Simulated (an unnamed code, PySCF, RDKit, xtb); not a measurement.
**Solving LiSiSF, step by step**

Only the formula LiSiSF is given. Aim: find the structure of lowest free energy at 400 K, then its properties.

The funnel: GFN2-xTB relaxations, single points with a density functional, relaxations at PBE0-D3(BJ)/def2-SVP, harmonic vibrations, and a last energy at a higher level. All values are calculated.

4 further runs of the same task are left out: 4 set aside as unsound or not needed.

**1. Candidates**

All bonding patterns within simple valence rules are listed by program: one Lewis structure each, at most two rings and one unusual centre or charged pair. O–O, O–halogen and N–halogen bonds and N–N–N chains are not drawn. That gives 7 candidates.

| label | SMILES | spin |
| --- | --- | --- |
| c136 | [F][Li-][Si+]=S | singlet |
| c229 | [Li][S@](F)=[Si] | singlet |
| c285 | [Li][S@](F)=[Si] | triplet |
| c324 | [Li][Si](F)=S | singlet |
| c539 | F[Si]1=[S+][Li-]1 | singlet |
| c860 | [Li][S]#[Si]F | singlet |
| c973 | [Li][Si]#SF | singlet |

Candidates are built by distance geometry, with a force field where one applies, in up to four conformers (letters a to d). 6 starts with atoms placed at random are added, to find patterns that the rules miss.

**2. First filter: tight binding**

All 13 starts are relaxed the same way. One of them, c539a (enumerated, embedded by distance geometry and UFF), in full:

The input, start.xyz:

```xyz
4
c539a
F     -4.056903    -1.499032     1.483498
Li    -1.596476    -1.574481    -1.269026
S     -1.532358     0.142047    -0.037787
Si    -2.804502    -1.055028     0.392466
```

On the command line:

```bash
xtb start.xyz --gfn 2 --opt
```

The program printed (excerpt; [...] marks lines left out):

```text
* xtb version 6.7.1
[...]
          :  # basis functions                  28          :
[...]
          :  # electrons                        18          :
[...]
          :  Hamiltonian                  GFN2-xTB          :
[...]
          :  net charge                          0          :
          :  unpaired electrons                  0          :
[...]
   *** convergence criteria satisfied after 14 iterations ***
[...]
   *** GEOMETRY OPTIMIZATION CONVERGED AFTER 14 ITERATIONS ***
[...]
   *** convergence criteria satisfied after 3 iterations ***
[...]
         ::                     SUMMARY                     ::
         :::::::::::::::::::::::::::::::::::::::::::::::::::::
         :: total energy             -10.065376167291 Eh    ::
         :: gradient norm              0.000293924451 Eh/a0 ::
         :: HOMO-LUMO gap              2.408143105338 eV    ::
         ::.................................................::
         :: SCC energy               -10.097342003273 Eh    ::
         :: -> isotropic ES            0.063693753502 Eh    ::
         :: -> anisotropic ES         -0.001899195198 Eh    ::
         :: -> anisotropic XC         -0.005365455113 Eh    ::
         :: -> dispersion             -0.002378557098 Eh    ::
         :: repulsion energy           0.031965835982 Eh    ::
         :: add. restraining           0.000000000000 Eh    ::
         :: total charge              -0.000000000000 e     ::
         :::::::::::::::::::::::::::::::::::::::::::::::::::::
[...]
         9        2.0000           -0.3329886              -9.0611 (HOMO)
        10                         -0.2444910              -6.6529 (LUMO)
[...]
     #   Z          covCN         q      C6AA      α(0)
     1   9 F        0.705    -0.262    11.911     4.075
     2   3 Li       1.571     0.439    35.440    18.006
     3  16 S        1.639    -0.623   169.693    21.931
     4  14 Si       2.395     0.447   178.717    29.111
[...]
     #   Z sym  total        # sym  WBO       # sym  WBO       # sym  WBO
 ---------------------------------------------------------------------------
     1   9 F    1.226 --     4 Si   1.157
     2   3 Li   1.016 --     3 S    0.508     4 Si   0.482
     3  16 S    2.071 --     4 Si   1.519     2 Li   0.508
     4  14 Si   3.158 --     3 S    1.519     1 F    1.157     2 Li   0.482
 ---------------------------------------------------------------------------
[...]
molecular dipole:
                 x           y           z       tot (Debye)
 q only:        0.258      -1.952      -1.979
   full:        0.612      -1.757      -2.214       7.350
molecular quadrupole (traceless):
[...]
          | TOTAL ENERGY              -10.065376167291 Eh   |
          | GRADIENT NORM               0.000293924451 Eh/α |
          | HOMO-LUMO GAP               2.408143105338 eV   |
           -------------------------------------------------
[...]
```

**3. Distinct minima at GFN2-xTB**

13 of the 13 relaxations converged; 8 ended on a minimum already found. 5 distinct structures remain:

| label | start | SMILES after | spin | energy (kcal/mol) | note |
| --- | --- | --- | --- | --- | --- |
| c402 | random and drawn | [F][Li][S][Si] ‡ | singlet | 0.0 |  |
| c324a | drawn | [F][Li][Si][S] ‡ | singlet | 4.1 | bonds changed |
| c539a | drawn | [Li][S][Si][F] ‡ | singlet | 14.3 |  |
| c285a | drawn | [F][Li][S][Si] ‡ | triplet | 62.9 | bonds changed |
| c229a | drawn | [Li][S]([F])[Si] ‡ | singlet | 85.6 | loosely bound |

‡ marks the bonded skeleton alone, with all bonds drawn single: no Lewis structure was assigned that passes a check against the bond lengths.

GFN2-xTB has no spin polarisation, so it can't rank spin states and is rough for open shells.

**4. Second filter: single points**

A choice of the minima (the low ones first, few conformers of a pattern, up to a cap) and the lowest that fell apart get a single point at r2SCAN-D4/def2-SVP on the tight-binding geometry, and one at HF/STO-3G for comparison. The lowest singlets are also tried as triplets at the same geometry (label ending in t). The first, c402:

The input, input.yaml:

```yaml
basis:
  gaussian: {orbitals: def2-SVP}
crystal:
  periodic: [false, false, false]
  atoms:
    - symbol: F
      position_ang: [0.717781, 1.698501, -1.056777]
    - symbol: Li
      position_ang: [0.265219, 0.231428, -0.872503]
    - symbol: S
      position_ang: [-0.843361, -1.401001, 0.667626]
    - symbol: Si
      position_ang: [-0.763170, 0.416652, 1.491294]
hamiltonian: {xc: {name: r2SCAN}, dispersion: d4}
scf: {lower_state_search: "off"}
```

On the command line:

```bash
dft run input.yaml --threads 1 --pin off --max-ram 2610MiB --events-out events.jsonl --progress --plain --runs-dir runs
```

The program printed (excerpt; [...] marks lines left out):

```text
Warning: RAYON_NUM_THREADS=1 ignored (pool sized by the plan → 1); use --threads N
Functional definition: r2SCAN
  name "r2SCAN"
[...]
685 factors; their error is unknown
[...]
mean field -21625.42723694 eV, -794.7197927165 hartree, gradient 3.8e-6 eV, S^2 0.000000; 0 other end points of the search recorded, 0 dependent functions left out
reference -21625.42727062 eV, -794.7197939544 hartree; 21, 21 occupied and 38, 38 virtual orbitals, 685 factors
Total energy: -21625.44677894 eV, -794.7205108717 hartree
Checks for a lower state left out: stability, starts, cluster_reference, orbital_swaps, neighbouring_geometries, increment
```

Run time: 7.6 s. Hardware: 1 thread of Intel Xeon at 2.50GHz (Skylake/Cascade Lake), shared host.

Relative energies in kcal/mol, each column from its lowest structure that stays in one piece:

| label | SMILES | spin | GFN2-xTB | HF/STO-3G | r2SCAN-D4/def2-SVP |
| --- | --- | --- | --- | --- | --- |
| c539a | [Li][S][Si][F] ‡ | singlet | 14.3 | 0.0 | 0.0 |
| c402 | [F][Li][S][Si] ‡ | singlet | 0.0 | 15.2 | 22.6 |
| c324a | [F][Li][Si][S] ‡ | singlet | 4.1 | 55.1 | 25.2 |
| c539at | [Li][S][Si][F] ‡ | triplet | – | – | 57.7 |
| c285a | [F][Li][S][Si] ‡ | triplet | 62.9 | 58.3 | 89.3 |
| c229a | [Li][S]([F])[Si] ‡ | singlet | 85.6 | 108.2 | 91.3 |
| c324at | [F][Li][Si][S] ‡ | triplet | – | – | 93.6 |

‡ marks the bonded skeleton alone, with all bonds drawn single: no Lewis structure was assigned that passes a check against the bond lengths.

**5. Refinement at PBE0-D3(BJ)/def2-SVP**

3 candidates are relaxed at PBE0-D3(BJ)/def2-SVP (chosen among the lowest in one piece). The first, c539a:

The input, input.yaml:

```yaml
crystal:
  periodic: [false, false, false]
  atoms:
    - {symbol: F, position_ang: [-3.929996, -1.135485, 1.637862]}
    - {symbol: Li, position_ang: [-1.333190, -1.403492, -1.528102]}
    - {symbol: S, position_ang: [-1.685026, 0.063414, 0.142544]}
    - {symbol: Si, position_ang: [-3.042028, -1.510932, 0.316847]}
basis:
  gaussian:
    orbitals: def2-SVP
hamiltonian:
  xc: {name: PBE0}
  dispersion: d3bj
scf:
  lower_state_search: off
relax:
  f_tol: 0.003
```

On the command line:

```bash
dft run input.yaml --threads 1 --pin off --max-ram 2610MiB --events-out events.jsonl --progress --plain --runs-dir runs
```

The program printed (excerpt; [...] marks lines left out):

```text
Warning: RAYON_NUM_THREADS=1 ignored (pool sized by the plan → 1); use --threads N
[...]
Functional definition: PBE0
  name "PBE0"
[...]
623 factors; integrals over basis functions are off by at most 3.5e-4 eV
[...]
mean field -21618.85578664 eV, -794.4782963723 hartree, gradient 6.4e-6 eV, S^2 0.000000; 0 other end points of the search recorded, 0 dependent functions left out
[...]
reference -21618.85583540 eV, -794.4782981641 hartree; 21, 21 occupied and 38, 38 virtual orbitals, 623 factors
relax step   1: F+E_penalty+E_count = -21618.95278407 eV  Δ(F+E_penalty+E_count) = +0.000e0 eV  max|allowed force component| = 7.315e-1 eV/Å  Δτ_max = 0.0000 Å  (13 SCF iters, accepted)
[...]
relax step   6: F+E_penalty+E_count = -21618.99158766 eV  Δ(F+E_penalty+E_count) = -4.952e-4 eV  max|allowed force component| = 9.885e-3 eV/Å  Δτ_max = 0.0197 Å  (21 SCF iters, accepted)
[...]
relax step   7: F+E_penalty+E_count = -21618.99160365 eV  Δ(F+E_penalty+E_count) = -1.599e-5 eV  max|allowed force component| = 2.278e-3 eV/Å  Δτ_max = 0.0015 Å  (14 SCF iters, accepted)
Total energy: -21618.99165187 eV, -794.4832893274 hartree
Atom 0 at    -3.970087    -1.190833     1.638236 Å, force    -0.000002    -0.000088    -0.000049 eV/Å
Atom 1 at    -1.352151    -1.422256    -1.520849 Å, force     0.000790    -0.001621    -0.002278 eV/Å
Atom 2 at    -1.653584     0.075909     0.117360 Å, force    -0.001346     0.000424     0.001884 eV/Å
Atom 3 at    -3.014418    -1.449315     0.334404 Å, force     0.000558     0.001285     0.000443 eV/Å
Dipole moment:     0.551898    -0.570798    -1.118091 e Å
Checks for a lower state left out: stability, starts, cluster_reference, orbital_swaps, neighbouring_geometries, increment
```

It took 56 s on 1 thread of Intel Xeon at 2.50GHz (Skylake/Cascade Lake), shared host.

Energy change by step (eV): 0.0000, -0.0258, -0.0375, -0.0364, -0.0383, -0.0388, -0.0388.

After the run. Bond lengths: Li2–S3 2.240 Å, F1–Si4 1.637 Å, S3–Si4 2.056 Å. Angles: Li2–S3–Si4 70.7°, F1–Si4–S3 110.7°.

**6. The relaxed candidates**

| label | spin | r2SCAN-D4/def2-SVP (kcal/mol) | PBE0-D3(BJ)/def2-SVP, relaxed (kcal/mol) | time | note |
| --- | --- | --- | --- | --- | --- |
| c402 | singlet | 22.6 | 0.0 | 94 s | rearranged to [Li]1[F][Si][S]1 ‡ |
| c539a | singlet | 0.0 | 17.1 | 56 s |  |
| c324a | singlet | 25.2 | 23.4 | 71 s | rearranged to [Li][F][Si][S] ‡ |

‡ marks the bonded skeleton alone, with all bonds drawn single: no Lewis structure was assigned that passes a check against the bond lengths.

c402: Bond lengths: F1–Li2 1.764 Å, Li2–S3 2.280 Å, F1–Si4 1.792 Å, S3–Si4 2.053 Å. Angles: F1–Li2–S3 90.4°, Li2–F1–Si4 96.8°, Li2–S3–Si4 75.5°, F1–Si4–S3 97.3°.

c539a: Bond lengths: Li2–S3 2.240 Å, F1–Si4 1.637 Å, S3–Si4 2.056 Å. Angles: Li2–S3–Si4 70.7°, F1–Si4–S3 110.7°.


**7. Are they minima? Harmonic frequencies**

The lowest few in one piece go on as finalists. Harmonic vibrations at PBE0-D3(BJ)/def2-SVP test each finalist and give the zero-point energy and the thermal terms. The first, c402:

The input, input.yaml:

```yaml
crystal:
  periodic: [false, false, false]
  atoms:
    - {symbol: F, position_ang: [0.293790, 1.423505, -0.277109]}
    - {symbol: Li, position_ang: [0.330719, -0.085375, -1.190308]}
    - {symbol: S, position_ang: [-0.718484, -1.164756, 0.522303]}
    - {symbol: Si, position_ang: [-0.529557, 0.772206, 1.174754]}
basis:
  gaussian: {orbitals: def2-SVP}
scf: {lower_state_search: off}
phonons: {}
magnetization: {spin_polarized: false, initial_magnetization: 0}
hamiltonian: {xc: pbe0, dispersion: d3bj}
```

On the command line:

```bash
dft run input.yaml --threads 1 --pin off --max-ram 2610MiB --events-out events.jsonl --progress --plain --runs-dir runs
```

The program printed (excerpt; [...] marks lines left out):

```text
Warning: RAYON_NUM_THREADS=1 ignored (pool sized by the plan → 1); use --threads N
Functional definition: PBE0
  name "PBE0"
[...]
623 factors; integrals over basis functions are off by at most 4.1e-4 eV
[...]
mean field -21619.63303726 eV, -794.5068598056 hartree, gradient 4.8e-6 eV, S^2 0.000000; 0 other end points of the search recorded, 0 dependent functions left out
[...]
reference -21619.63309189 eV, -794.5068618132 hartree; 21, 21 occupied and 38, 38 virtual orbitals, 623 factors
[...]
623 factors; integrals over basis functions are off by at most 4.1e-4 eV
mean field -21619.63300603 eV, -794.5068586580 hartree, gradient 2.3e-6 eV, S^2 0.000000; 0 other end points of the search recorded, 0 dependent functions left out
[...]
reference -21619.63306069 eV, -794.5068606668 hartree; 21, 21 occupied and 38, 38 virtual orbitals, 623 factors
[...]
623 factors; integrals over basis functions are off by at most 4.1e-4 eV
[...]
623 factors; integrals over basis functions are off by at most 4.1e-4 eV
mean field -21619.63300273 eV, -794.5068585368 hartree, gradient 1.7e-6 eV, S^2 0.000000; 0 other end points of the search recorded, 0 dependent functions left out
[...]
reference -21619.63305734 eV, -794.5068605436 hartree; 21, 21 occupied and 38, 38 virtual orbitals, 623 factors
Total energy: -21619.73333914 eV, -794.5105458318 hartree
Atom 0 at     0.293790     1.423505    -0.277109 Å, force     0.000137    -0.000092    -0.000353 eV/Å
Atom 1 at     0.330719    -0.085375    -1.190308 Å, force    -0.000149     0.000174     0.000423 eV/Å
Atom 2 at    -0.718484    -1.164756     0.522303 Å, force     0.000049    -0.000250    -0.000246 eV/Å
Atom 3 at    -0.529557     0.772206     1.174754 Å, force    -0.000038     0.000168     0.000176 eV/Å
Dipole moment:     0.435572     0.115049    -0.894620 e Å
Vibrations: 164.87 334.57 432.82 523.41 603.98 622.51 cm⁻¹, zero-point energy 0.166273 eV
Checks for a lower state left out: stability, starts, cluster_reference, orbital_swaps, neighbouring_geometries, increment
```

Run time: 67 s. Hardware: 1 thread of Intel Xeon at 2.50GHz (Skylake/Cascade Lake), shared host.

**8. Zero-point energy and free-energy terms**

At 400 K and 1 atm, ideal gas, rigid rotor and harmonic oscillator:

| label | SMILES | spin | point group | lowest mode (cm⁻¹) | zero-point (kcal/mol) | G − E (kcal/mol) |
| --- | --- | --- | --- | --- | --- | --- |
| c402 | [Li]1[F][Si][S]1 ‡ | singlet | Cs | 165 | 3.8 | -21.1 |
| c539a | [Li][S][Si][F] ‡ | singlet | Cs | 108 | 3.6 | -22.1 |
| c324a | [Li][F][Si][S] ‡ | singlet | Cs | 106 | 3.5 | -22.1 |

‡ marks the bonded skeleton alone, with all bonds drawn single: no Lewis structure was assigned that passes a check against the bond lengths.

**9. Last filter: a higher level**

Single points at CCSD(T)/def2-TZVPP on the refined geometries decide the order.

c402, CCSD(T)/def2-TZVPP:

Changes to input.yaml since step 7:

```diff
@@ -8,6 +8,4 @@
 basis:
-  gaussian: {orbitals: def2-SVP}
-scf: {lower_state_search: off}
-phonons: {}
+  gaussian: {orbitals: def2-TZVPP}
 magnetization: {spin_polarized: false, initial_magnetization: 0}
-hamiltonian: {xc: pbe0, dispersion: d3bj}
+correlation: {method: ccsd_t, frozen_orbitals: {Si: 5, F: 1, S: 5, Li: 0}}
```

On the command line:

```bash
dft run input.yaml --threads 1 --pin off --max-ram 2610MiB --events-out events.jsonl --progress --plain --runs-dir runs
```

The program printed (excerpt; [...] marks lines left out):

```text
Warning: RAYON_NUM_THREADS=1 ignored (pool sized by the plan → 1); use --threads N
Functional definition: HF
  name "HF"
[...]
848 factors; integrals over basis functions are off by at most 9.3e-4 eV
[...]
mean field -21593.65062832 eV, -793.5520238887 hartree, gradient 2.4e-6 eV, S^2 0.000000; 0 other end points of the search recorded, 0 dependent functions left out
11 core orbitals not correlated: weight in the atoms' cores, before any rotation towards them, 1.000 or more for the frozen orbitals, at most 0.000 for the correlated occupied ones
reference -21593.65062832 eV, -793.5520238887 hartree; 10, 10 occupied and 113, 113 virtual orbitals, 848 factors
second order -15.37124948 eV of doubles, -0.00000000 eV of singles
cycle   1  -15.58417215 eV  change   -2.1e-1 eV  update   9.9e-2
[...]
cycle  10  -16.05164420 eV  change    1.0e-5 eV  update   2.1e-5
perturbative correction -0.66256396 eV, -0.0243487764 hartree
Total energy: -21610.36483647 eV, -794.1662597091 hartree
```

Run time: 34 s. Hardware: 1 thread of Intel Xeon at 2.50GHz (Skylake/Cascade Lake), shared host; peak memory 0.53 GiB.

**10. c539a at CCSD(T)/def2-TZVPP**

The input, input.yaml:

```yaml
crystal:
  periodic: [false, false, false]
  atoms:
    - {symbol: F, position_ang: [-3.970087, -1.190833, 1.638236]}
    - {symbol: Li, position_ang: [-1.352151, -1.422256, -1.520849]}
    - {symbol: S, position_ang: [-1.653584, 0.075909, 0.117360]}
    - {symbol: Si, position_ang: [-3.014418, -1.449315, 0.334404]}
basis:
  gaussian: {orbitals: def2-TZVPP}
correlation: {method: ccsd_t, frozen_orbitals: {Si: 5, F: 1, S: 5, Li: 0}}
```

On the command line:

```bash
dft run input.yaml --threads 1 --pin off --max-ram 2610MiB --events-out events.jsonl --progress --plain --runs-dir runs
```

The program printed (excerpt; [...] marks lines left out):

```text
Warning: RAYON_NUM_THREADS=1 ignored (pool sized by the plan → 1); use --threads N
Functional definition: HF
  name "HF"
[...]
846 factors; integrals over basis functions are off by at most 7.9e-4 eV
[...]
mean field -21593.11259537 eV, -793.5322515423 hartree, gradient 2.6e-6 eV, S^2 0.000000; 0 other end points of the search recorded, 0 dependent functions left out
11 core orbitals not correlated: weight in the atoms' cores, before any rotation towards them, 1.000 or more for the frozen orbitals, at most 0.000 for the correlated occupied ones
reference -21593.11259537 eV, -793.5322515423 hartree; 10, 10 occupied and 113, 113 virtual orbitals, 846 factors
second order -15.38316016 eV of doubles, -0.00000000 eV of singles
cycle   1  -15.57522247 eV  change   -1.9e-1 eV  update   1.0e-1
[...]
cycle  12  -16.03832965 eV  change   -3.9e-6 eV  update   4.8e-6
perturbative correction -0.67215226 eV, -0.0247011400 hartree
Total energy: -21609.82307728 eV, -794.1463504258 hartree
```

It took 49 s on 1 thread of Intel Xeon at 2.50GHz (Skylake/Cascade Lake), shared host; peak memory 0.67 GiB.

**11. The ranking**

Energies in kcal/mol from c402; G adds the thermal terms to the CCSD(T)/def2-TZVPP energy.

| label | SMILES | spin | PBE0-D3(BJ)/def2-SVP | HF/def2-TZVPP | MP2/def2-TZVPP | CCSD(T)/def2-TZVPP | G | share at equilibrium | T1 |
| --- | --- | --- | --- | --- | --- | --- | --- | --- | --- |
| c402 | [Li]1[F][Si][S]1 ‡ | singlet | 0.0 | 0.0 | 0.0 | 0.0 | 0.0 | 100.0 % | 0.015 |
| c539a | [Li][S][Si][F] ‡ | singlet | 17.1 | 12.4 | 12.1 | 12.5 | 11.5 | < 0.1 % | 0.016 |
| c324a | [Li][F][Si][S] ‡ | singlet | 23.4 | 25.3 | 22.3 | 22.8 | 21.8 | < 0.1 % | 0.017 |

‡ marks the bonded skeleton alone, with all bonds drawn single: no Lewis structure was assigned that passes a check against the bond lengths.

Lowest found: c402, `[Li]1[F][Si][S]1` ‡, a singlet of point group Cs. Bond lengths: F1–Li2 1.764 Å, Li2–S3 2.280 Å, F1–Si4 1.792 Å, S3–Si4 2.053 Å. Angles: F1–Li2–S3 90.4°, Li2–F1–Si4 96.8°, Li2–S3–Si4 75.5°, F1–Si4–S3 97.3°.

```xyz
4

F     0.2938    1.4235   -0.2771
Li    0.3307   -0.0854   -1.1903
S    -0.7185   -1.1648    0.5223
Si   -0.5296    0.7722    1.1748
```

‡ marks the bonded skeleton alone, with all bonds drawn single: no Lewis structure was assigned that passes a check against the bond lengths.

**12. Density, orbitals and dipole (PBE0/def2-TZVPD)**

The input, input.yaml:

```yaml
crystal:
  periodic: [false, false, false]
  atoms:
    - {symbol: F, position_ang: [0.293790, 1.423505, -0.277109]}
    - {symbol: Li, position_ang: [0.330719, -0.085375, -1.190308]}
    - {symbol: S, position_ang: [-0.718484, -1.164756, 0.522303]}
    - {symbol: Si, position_ang: [-0.529557, 0.772206, 1.174754]}
basis:
  gaussian:
    orbitals: def2-TZVPD
hamiltonian:
  xc: {name: PBE0}
output:
  forces: true
  orbitals: {seedname: orbitals}
```

On the command line:

```bash
dft run input.yaml --threads 1 --pin off --max-ram 2610MiB --events-out events.jsonl --progress --plain --runs-dir runs
```

The program printed (excerpt; [...] marks lines left out):

```text
Warning: RAYON_NUM_THREADS=1 ignored (pool sized by the plan → 1); use --threads N
Functional definition: PBE0
  name "PBE0"
[...]
973 factors; their error is unknown
[...]
mean field -21629.69575895 eV, -794.8766580070 hartree, gradient 9.2e-6 eV, S^2 0.000000; 0 other end points of the search recorded, 0 dependent functions left out
[...]
reference -21629.69579839 eV, -794.8766594565 hartree; 21, 21 occupied and 125, 125 virtual orbitals, 973 factors
Total energy: -21629.69579839 eV, -794.8766594565 hartree
Atom 0 at     0.293790     1.423505    -0.277109 Å, force    -0.113996     0.115773     0.314574 eV/Å
Atom 1 at     0.330719    -0.085375    -1.190308 Å, force    -0.052745    -0.149107     0.033800 eV/Å
Atom 2 at    -0.718484    -1.164756     0.522303 Å, force     0.022669     0.211566     0.066792 eV/Å
Atom 3 at    -0.529557     0.772206     1.174754 Å, force     0.144072    -0.178232    -0.415165 eV/Å
Dipole moment:     0.429756     0.116346    -0.881113 e Å
```

Wall time 16 s (1 thread of Intel Xeon at 2.50GHz (Skylake/Cascade Lake), shared host).

(Continued in part 2 of 2.)
